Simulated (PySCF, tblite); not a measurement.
# C₇H₁₄BN: geometry, infrared bands and NMR shifts

Aim: predict the infrared bands and NMR shifts of C₇H₁₄BN (`BN1CC/C(=C/CC)C1`).

Computed with tblite 0.8.0 and PySCF 2.14.0, with density-fitted response routines of our own, on a single molecule in the gas phase. Atoms are numbered from 0 throughout.

## Step 1: The molecule as given

23 atoms, charge 0, multiplicity 1; geometry from: force field or distance geometry start.

Bonds of the start (Å): B0–N1 1.49, N1–C2 1.43, C2–C3 1.51, C3–C4 1.49, C4–C5 1.34, C5–C6 1.50, C6–C7 1.52, C4–C8 1.49, C8–N1 1.44, B0–H9 1.21, B0–H10 1.20, C2–H11 1.11, C2–H12 1.12, C3–H13 1.10, C3–H14 1.13, C5–H15 1.07, C6–H16 1.12, C6–H17 1.10, C7–H18 1.10, C7–H19 1.12, C7–H20 1.11, C8–H21 1.11, C8–H22 1.13.

## Step 2: Optimising the geometry with GFN2-xTB

The job: settings as JSON, then the geometry in Å.

```
{"job": {"kind": "relax", "xc": "GFN2-xTB", "basis": "xTB"}, "charge": 0, "multiplicity": 1}
B     -2.646300     1.404400    -0.219900
N     -2.135500     0.164600     0.424700
C     -2.304700    -1.044700    -0.324500
C     -0.999400    -1.358700    -1.024900
C     -0.009900    -0.658500    -0.151400
C      1.324500    -0.819900    -0.134000
C      2.090300     0.034000     0.831700
C      3.071500     0.876500     0.042500
C     -0.730500     0.311600     0.719200
H     -3.108900     2.232000     0.530500
H     -1.955400     1.884200    -1.068900
H     -3.158500    -0.987600    -1.036200
H     -2.486200    -1.859800     0.424500
H     -0.978000    -1.041200    -2.080500
H     -0.811000    -2.466600    -0.965100
H      1.828300    -1.527700    -0.763700
H      2.660100    -0.585700     1.564100
H      1.454300     0.720300     1.410500
H      4.103300     0.538300     0.206400
H      3.012300     1.955000     0.348800
H      2.725300     0.821900    -1.015900
H     -0.603900     0.085400     1.798500
H     -0.346500     1.349300     0.493700
```

Started as:

```
> OMP_NUM_THREADS=1 python probes_run.py task.json out
```

The driver reads the jobs from task.json and runs them one after another.

Standard output:

```text
step      E/eV     max force
  0    -713.74533    2.434
  1    -714.01341    1.898
  2    -714.15566    1.170
  3    -714.26081    0.673
  4    -714.34268    0.397
  5    -714.35857    0.277
  6    -714.37355    0.275
  7    -714.38198    0.271
  8    -714.39312    0.255
  9    -714.40404    0.267
 10    -714.41593    0.256
 11    -714.42660    0.244
 12    -714.43585    0.176
 13    -714.44323    0.175
 14    -714.44945    0.170
 15    -714.45556    0.192
 16    -714.46195    0.192
 17    -714.46794    0.194
 18    -714.47350    0.179
 19    -714.47989    0.190
 20    -714.49016    0.263
 21    -714.51427    0.438
 22    -714.54848    0.690
 23    -714.58631    0.833
 24    -714.66686    0.951
 25    -714.79243    0.750
 26    -714.93008    0.874
 27    -715.00304    1.081
 28    -715.12628    0.793
 29    -715.21410    0.716
 30    -715.28832    0.613
 31    -715.36296    0.627
 32    -715.42737    1.096
 33    -715.47911    0.599
 34    -715.52310    0.583
 35    -715.56501    0.650
 36    -715.60610    0.362
 37    -715.65337    0.315
 38    -715.68357    0.376
 39    -715.71372    0.376
 40    -715.74418    0.319
 41    -715.77094    0.313
 42    -715.79014    0.285
 43    -715.80520    0.233
 44    -715.81654    0.271
 45    -715.82545    0.286
 46    -715.83598    0.216
 47    -715.84851    0.160
 48    -715.85470    0.168
 49    -715.85915    0.161
 50    -715.86281    0.134
 51    -715.86723    0.124
 52    -715.87096    0.145
 53    -715.87382    0.118
 54    -715.87640    0.121
 55    -715.87931    0.128
 56    -715.88248    0.130
 57    -715.88578    0.124
 58    -715.88933    0.160
 59    -715.89340    0.158
 60    -715.89780    0.139
 61    -715.90212    0.140
 62    -715.90661    0.147
 63    -715.91185    0.183
 64    -715.91813    0.209
 65    -715.92472    0.189
 66    -715.93152    0.201
 67    -715.93847    0.179
 68    -715.94493    0.269
 69    -715.94994    0.235
 70    -715.95547    0.138
 71    -715.95963    0.134
 72    -715.96349    0.137
 73    -715.96725    0.103
 74    -715.96925    0.093
 75    -715.97071    0.082
 76    -715.97209    0.102
 77    -715.97331    0.092
 78    -715.97447    0.061
 79    -715.97546    0.060
 80    -715.97618    0.056
 81    -715.97704    0.054
 82    -715.97762    0.044
 83    -715.97800    0.037
 84    -715.97835    0.037
 85    -715.97876    0.042
 86    -715.97917    0.044
 87    -715.97949    0.037
 88    -715.97972    0.030
 89    -715.97991    0.027
 90    -715.98012    0.027
 91    -715.98031    0.032
 92    -715.98049    0.030
 93    -715.98068    0.026
 94    -715.98092    0.029
 95    -715.98122    0.035
 96    -715.98155    0.037
 97    -715.98186    0.034
 98    -715.98213    0.030
 99    -715.98240    0.032
100    -715.98270    0.033
101    -715.98305    0.032
102    -715.98341    0.036
103    -715.98373    0.035
104    -715.98396    0.032
105    -715.98414    0.026
106    -715.98432    0.022
107    -715.98451    0.023
108    -715.98464    0.024
109    -715.98472    0.023
110    -715.98478    0.018
111    -715.98485    0.017
112    -715.98494    0.016
113    -715.98501    0.017
114    -715.98507    0.017
115    -715.98515    0.025
116    -715.98527    0.023
117    -715.98540    0.024
118    -715.98553    0.026
119    -715.98563    0.024
120    -715.98574    0.023
121    -715.98588    0.026
122    -715.98607    0.030
123    -715.98631    0.036
124    -715.98659    0.036
125    -715.98690    0.039
126    -715.98718    0.030
127    -715.98741    0.029
128    -715.98760    0.034
129    -715.98780    0.027
130    -715.98798    0.028
131    -715.98813    0.026
132    -715.98823    0.022
133    -715.98831    0.020
134    -715.98837    0.014
135    -715.98843    0.014
136    -715.98846    0.014
137    -715.98848    0.011
138    -715.98850    0.007
```

The steps of the relaxation: (not every step is listed)

| step | energy from step 0 (eV) | largest force (eV/Å) |
| --- | --- | --- |
| 0 | 0.0000 | 2.4341 |
| 1 | -0.2681 | 1.8985 |
| 2 | -0.4103 | 1.1704 |
| 3 | -0.5155 | 0.6733 |
| 4 | -0.5974 | 0.3968 |
| 5 | -0.6132 | 0.2768 |
| 6 | -0.6282 | 0.2747 |
| 7 | -0.6367 | 0.2707 |
| 8 | -0.6478 | 0.2548 |
| 20 | -0.7448 | 0.2631 |
| 32 | -1.6820 | 1.0958 |
| 44 | -2.0712 | 0.2706 |
| 56 | -2.1372 | 0.1301 |
| 68 | -2.1996 | 0.2690 |
| 80 | -2.2309 | 0.0559 |
| 92 | -2.2352 | 0.0301 |
| 104 | -2.2386 | 0.0323 |
| 116 | -2.2399 | 0.0226 |
| 128 | -2.2423 | 0.0343 |
| 133 | -2.2430 | 0.0203 |
| 134 | -2.2430 | 0.0144 |
| 135 | -2.2431 | 0.0142 |
| 136 | -2.2431 | 0.0140 |
| 137 | -2.2432 | 0.0107 |
| 138 | -2.2432 | 0.0068 |

Close pairs (by a distance rule), those that changed most:

```csv
bond,before (Å),after (Å),change (Å)
B0–N1,1.488,1.374,-0.114
C8–H22,1.129,1.091,-0.038
B0–H9,1.209,1.173,-0.037
C3–H14,1.125,1.089,-0.036
C7–H19,1.123,1.088,-0.035
C7–H20,1.115,1.088,-0.027
C2–H11,1.113,1.089,-0.024
B0–H10,1.195,1.172,-0.023
```

The final coordinates are the input of the step that follows.

## Step 3: Harmonic vibrations with GFN2-xTB

The job: settings as JSON, then the geometry in Å.

```
{"job": {"kind": "ir", "xc": "GFN2-xTB", "basis": "xTB"}, "charge": 0, "multiplicity": 1}
B     -2.974012     1.408714    -0.191984
N     -2.086207     0.372887    -0.030695
C     -2.244738    -0.992591    -0.489429
C     -0.852645    -1.386708    -0.990421
C      0.062399    -0.591185    -0.095752
C      1.362898    -0.786201     0.050943
C      2.272426     0.012325     0.932845
C      3.247271     0.847788     0.101999
C     -0.782269     0.446398     0.602894
H     -2.693097     2.469170     0.222100
H     -3.989330     1.208314    -0.742588
H     -3.015657    -1.055726    -1.255762
H     -2.532905    -1.637524     0.353091
H     -0.719989    -1.074483    -2.029638
H     -0.667985    -2.458532    -0.929415
H      1.844498    -1.570163    -0.519808
H      2.843836    -0.672795     1.565608
H      1.692065     0.667475     1.582974
H      3.837074     0.207381    -0.550217
H      3.924628     1.398964     0.750432
H      2.703329     1.558514    -0.516071
H     -0.863812     0.201418     1.673024
H     -0.372529     1.453543     0.515947
```

Standard output:

```text
mode    cm-1     km/mol
  1      23.6      0.22
  2      63.5      1.44
  3     112.9      1.42
  4     149.6      0.52
  5     173.8      0.19
  6     236.6      0.25
  7     343.5      3.17
  8     355.1      1.92
  9     360.7      0.71
 10     431.9      0.23
 11     475.0      1.09
 12     500.0      0.25
 13     580.8      0.84
 14     608.7      2.28
 15     783.2      1.08
 16     832.6      6.78
 17     847.6      9.29
 18     851.9    116.77
 19     870.5      3.91
 20     890.4     16.31
 21     920.7      2.60
 22     960.8     15.58
 23     977.2      0.50
 24    1026.0      4.17
 25    1041.6      1.75
 26    1061.1      0.79
 27    1082.5      2.10
 28    1127.3      2.86
 29    1143.7      2.29
 30    1149.8      0.34
 31    1164.4      8.08
 32    1189.1     24.44
 33    1200.6     19.55
 34    1212.0     33.91
 35    1246.1      0.50
 36    1266.8      0.72
 37    1279.2      0.37
 38    1302.8      2.57
 39    1307.9      5.30
 40    1344.8      5.20
 41    1408.8      0.68
 42    1459.9      2.66
 43    1461.7      4.35
 44    1482.2      3.49
 45    1487.1      0.38
 46    1500.5      3.15
 47    1504.1    120.70
 48    1505.6      2.24
 49    1760.1      3.50
 50    2602.6    186.08
 51    2628.1    201.19
 52    2851.0     42.68
 53    2877.5     64.38
 54    2952.9     38.47
 55    2956.0     40.07
 56    2982.3     19.20
 57    3001.3     20.08
 58    3003.4     28.24
 59    3011.7     48.48
 60    3031.5     47.84
 61    3033.2     41.12
 62    3038.5     26.93
 63    3052.2     73.20
```

Which atoms move in the most intense modes:

```csv
cm⁻¹,km/mol,atoms
852,116.8,"H9 33 %, H10 32 %, B0 23 %"
1504,120.7,"N1 54 %, B0 32 %"
2603,186.1,"H9 53 %, H10 43 %"
2628,201.2,"H10 49 %, H9 39 %, B0 11 %"
2878,64.4,H12 92 %
3012,48.5,H11 90 %
3032,47.8,"H19 74 %, H18 13 %"
3052,73.2,H15 89 %
```

## Step 4: Shielding tensors: PBE0/pcSseg-1

The job, as its differences from that of step 3:

```diff
@@ -1,2 +1,2 @@
-{"job": {"kind": "ir", "xc": "GFN2-xTB", "basis": "xTB"}, "charge": 0, "multiplicity": 1}
+{"job": {"kind": "nmr", "xc": "PBE0", "basis": "pcSseg-1"}, "charge": 0, "multiplicity": 1}
 B     -2.974012     1.408714    -0.191984
```

Method: GIAO PBE0/pcSseg-1 NMR shielding, non-relativistic, gas phase.

Standard output:

```text
coarse grid: 18432 points
cycle   1  E = -354.1955030974  dE =  1.097e+00  |g| = 4.220e-01  |ddm| = 4.206e+00
cycle   2  E = -354.2013125491  dE = -5.809e-03  |g| = 4.145e-01  |ddm| = 8.336e-01
cycle   3  E = -354.2462645943  dE = -4.495e-02  |g| = 7.872e-02  |ddm| = 4.426e-01
cycle   4  E = -354.2474681158  dE = -1.204e-03  |g| = 3.988e-02  |ddm| = 1.002e-01
cycle   5  E = -354.2478394689  dE = -3.714e-04  |g| = 1.064e-02  |ddm| = 4.209e-02
cycle   6  E = -354.2478647582  dE = -2.529e-05  |g| = 3.191e-03  |ddm| = 1.125e-02
cycle   7  E = -354.2478667642  dE = -2.006e-06  |g| = 8.553e-04  |ddm| = 2.424e-03
final grid: 175864 points
cycle   8  E = -354.3003427490  dE = -6.322e-05  |g| = 9.045e-03  |ddm| = 4.442e-02
cycle   9  E = -354.3003379164  dE =  4.833e-06  |g| = 1.020e-02  |ddm| = 1.834e-02
cycle  10  E = -354.3003645336  dE = -2.662e-05  |g| = 1.387e-03  |ddm| = 9.951e-03
cycle  11  E = -354.3003649490  dE = -4.154e-07  |g| = 4.039e-04  |ddm| = 1.320e-03
cycle  12  E = -354.3003649841  dE = -3.509e-08  |g| = 1.066e-04  |ddm| = 4.295e-04
cycle  13  E = -354.3003649869  dE = -2.743e-09  |g| = 4.251e-05  |ddm| = 1.357e-04
cycle  14  E = -354.3003649873  dE = -3.987e-10  |g| = 9.473e-06  |ddm| = 4.027e-05
converged SCF energy = -354.3003649873

GIAO shielding tensors (ppm)
atom      isotropic    diamagn.    paramagn.     s11        s22        s33       span
  0 B       65.958     196.077    -130.119     32.364     49.868    115.642     83.278
  1 N      101.335     325.758    -224.424    -23.982    140.193    187.793    211.776
  2 C      129.543     247.189    -117.647     95.789    126.123    166.717     70.928
  3 C      148.799     246.346     -97.547    125.153    155.085    166.157     41.004
  4 C       40.484     262.977    -222.493    -59.018     61.402    119.067    178.085
  5 C       55.560     255.604    -200.043    -51.683     69.790    148.575    200.258
  6 C      158.446     248.852     -90.407    146.951    160.396    167.990     21.038
  7 C      170.494     246.227     -75.734    158.604    166.844    186.033     27.429
  8 C      128.212     246.938    -118.726    102.023    122.811    159.802     57.779
  9 H       26.990      31.142      -4.151     24.656     26.339     29.976      5.320
 10 H       26.961      30.164      -3.203     24.602     26.497     29.783      5.181
 11 H       27.978      29.224      -1.246     23.864     26.962     33.109      9.245
 12 H       28.139      29.080      -0.940     23.512     27.035     33.871     10.359
 13 H       28.962      30.495      -1.533     24.253     28.215     34.418     10.165
 14 H       29.275      30.383      -1.108     24.977     28.215     34.633      9.657
 15 H       25.974      34.784      -8.810     22.906     25.172     29.844      6.938
 16 H       29.620      30.199      -0.579     25.146     28.172     35.543     10.397
 17 H       29.743      33.257      -3.513     25.268     30.429     33.533      8.265
 18 H       30.685      28.886       1.798     26.725     28.807     36.522      9.797
 19 H       30.522      27.326       3.196     26.182     27.491     37.894     11.712
 20 H       30.842      30.702       0.140     26.504     30.136     35.886      9.382
 21 H       27.398      31.371      -3.973     22.368     28.011     31.816      9.447
 22 H       27.335      33.202      -5.866     22.399     28.804     30.803      8.403
```

Wall time 60 s (1 thread of Arm Neoverse V1, shared host); peak memory 0.97 GiB.

Shifts follow as δ = σ(reference) − σ, with reference shieldings (ppm) from runs at the same level and on the same kind of geometry: 1H TMS 31.72, 13C TMS 186.9, 15N NH3 267.7, 11B BF3·OEt2 100.1. The references are single molecules in the gas phase, so shifts against H2O, NH3, PH3, H3PO4 or CFCl3 are not on the usual liquid scales and can be off by tens of ppm. Atoms listed in one row are averaged.

```
        atoms                                      environment  σ (ppm)  δ (ppm)  δ scaled to CDCl3
           C4                  fully substituted alkene carbon     40.5    146.4              141.0
           C5                                        alkene CH     55.6    131.4              126.3
           C8                      allylic sp3 CH2 bonded to N    128.2     58.7               55.4
           C2                              sp3 CH2 bonded to N    129.5     57.4               54.1
           C3                                  allylic sp3 CH2    148.8     38.1               35.3
           C6                                  allylic sp3 CH2    158.4     28.5               25.9
           C7                                    methyl carbon    170.5     16.4               14.1
          H15                         hydrogen on an alkene CH    25.97     5.74               5.52
      H9, H10                  hydrogen on a boron bonded to N    26.98     4.74                  –
     H21, H22       hydrogen on an allylic sp3 CH2 bonded to N    27.37     4.35               4.21
     H11, H12               hydrogen on an sp3 CH2 bonded to N    28.06     3.66               3.55
     H13, H14                   hydrogen on an allylic sp3 CH2    29.12     2.60               2.56
     H16, H17                   hydrogen on an allylic sp3 CH2    29.68     2.04               2.02
H18, H19, H20                      hydrogen on a methyl carbon    30.68     1.03               1.08
           B0                           boron bonded to N, 2 H     66.0     34.1                  –
           N1  nitrogen bonded to 2 C, B, in a 5-membered ring    101.3    166.4                  –
```

The scaled column applies a straight-line fit of computed shieldings to shifts measured in CDCl3 (root-mean-square error 0.16 ppm for H, 1.9 ppm for C).

The run also stored atomic charges by several schemes (e):

| atoms | Mulliken | IAO | Hirshfeld | ESP fit |
| --- | --- | --- | --- | --- |
| B0 | 0.14 | -0.06 | 0.07 | 0.04 |
| N1 | -0.64 | -0.19 | -0.09 | -0.03 |
| C2 | 0.03 | -0.15 | -0.02 | -0.09 |
| C3 | -0.10 | -0.28 | -0.07 | -0.13 |
| C4 | -0.41 | -0.01 | 0.00 | 0.19 |
| C5 | -0.11 | -0.17 | -0.06 | -0.58 |
| C6 | -0.20 | -0.25 | -0.07 | 0.35 |
| C7 | -0.28 | -0.41 | -0.12 | -0.34 |
| C8 | 0.18 | -0.17 | -0.02 | -0.16 |

Mayer bond orders: B0–N1 1.38, N1–C2 0.93, C2–C3 1.03, C3–C4 1.04, C4–C5 1.90, C5–C6 1.06, C6–C7 1.04, C4–C8 0.98, C8–N1 0.90.

Ring of atoms N1, C2, C3, C4, C8: NICS(0) -3.2, NICS(1) -2.9, NICS(1)zz -3.4 ppm (means of both faces).

Orbitals, density, ELF and potential are computed afterwards from the orbital file.

Frontier orbitals at PBE0/pcSseg-1, with the share of their density that lies nearest to each atom:

| orbital | energy (eV) | lies on |
| --- | --- | --- |
| HOMO | -6.86 | C4, C5 about 31 % each |
| LUMO | -0.04 | B0 19 %; C4, C5 about 12 % each; H9, H10, H21 about 7 % each |

ELF in a plane through or near 10 of the atoms.

Ten even steps from ' ' (0.00) to '@' (1.00):
```
                                                        
                                                        
                                                        
                            ==##**::                    
                  ==**--    @@@@@@##                    
                --@@@@@@    @@@@@@**..                  
                --@@@@@@::  ++**++++--==##%%--          
                  ##@@##++==%%++--@@**%%@@@@%%          
        ..----    ====  %%==**%%**%%::##@@@@**          
        ..--++++****##++%%======  ++##++==..            
        --++++++@@++--::::==##++**++====  ..--==..      
      **@@@@@@++**::..    ==##++******##--@@@@@@**      
      ##@@@@@@++::      ::@@@@%%::==##....@@@@@@##      
      --@@@@@@::        ++@@@@@@  ..**::..%%@@@@==      
        ::--::          ::%%@@::  %%@@@@@@::::::        
                                ::@@@@@@@@::            
                                ..%%@@@@%%..            
                                  ..====::              
                                                        
                                                        
```
The map spans 13.3 Å across and 10.5 Å up, centred on the molecule. Atoms in the plane (x, y in Å): B0 (2.9, -1.6), N1 (2.0, -0.6), C2 (2.3, 0.9), C3 (1.1, 1.5), C4 (0.0, 0.6), H9 (2.5, -2.7), H14 (0.9, 2.5), H15 (-1.7, 1.8), H19 (-4.1, -1.2), H22 (0.2, -1.6).

On the surface of density 0.002 e/bohr³ the electrostatic potential runs from -0.65 to 0.72 V.

## Step 5: Summary of results

| quantity | value |
| --- | --- |
| strongest single infrared mode (GFN2-xTB) | 2628 cm⁻¹, 201 km/mol |
| zero-point energy (GFN2-xTB) | 124.5 kcal/mol |
| 13C shifts against TMS (PBE0/pcSseg-1) | 146.4, 131.4, 58.7, 57.4, 38.1, 28.5, 16.4 ppm |
| 1H shifts against TMS (PBE0/pcSseg-1, means over atoms taken as alike) | 5.74, 4.74, 4.35, 3.66, 2.60, 2.04, 1.03 ppm |
| 11B shifts against BF3·OEt2 (PBE0/pcSseg-1) | 34.1 ppm |
| 15N shifts against NH3 (PBE0/pcSseg-1) | 166.4 ppm |
| surface potential, least and greatest | -0.65 V and 0.72 V |

What this shows: The optimisation took 138 steps and gained 2.243 eV; among the close pairs (by a distance rule), B0–N1 changed most, from 1.488 to 1.374 Å. No mode is imaginary among the 63: a minimum at this level. The strongest single mode, at 2628 cm⁻¹, moves mainly H10 and H9. GFN2-xTB is a fitted tight-binding method: band positions and strengths are rough. Its intensities can rank the bands wrongly. The most deshielded hydrogen is H15 (hydrogen on an alkene CH), at 5.74 ppm: attached to an sp2 carbon and in the plane of the double bond. At PBE0/pcSseg-1: The largest span, 212 ppm, is at N1, where the paramagnetic term is -224 ppm.
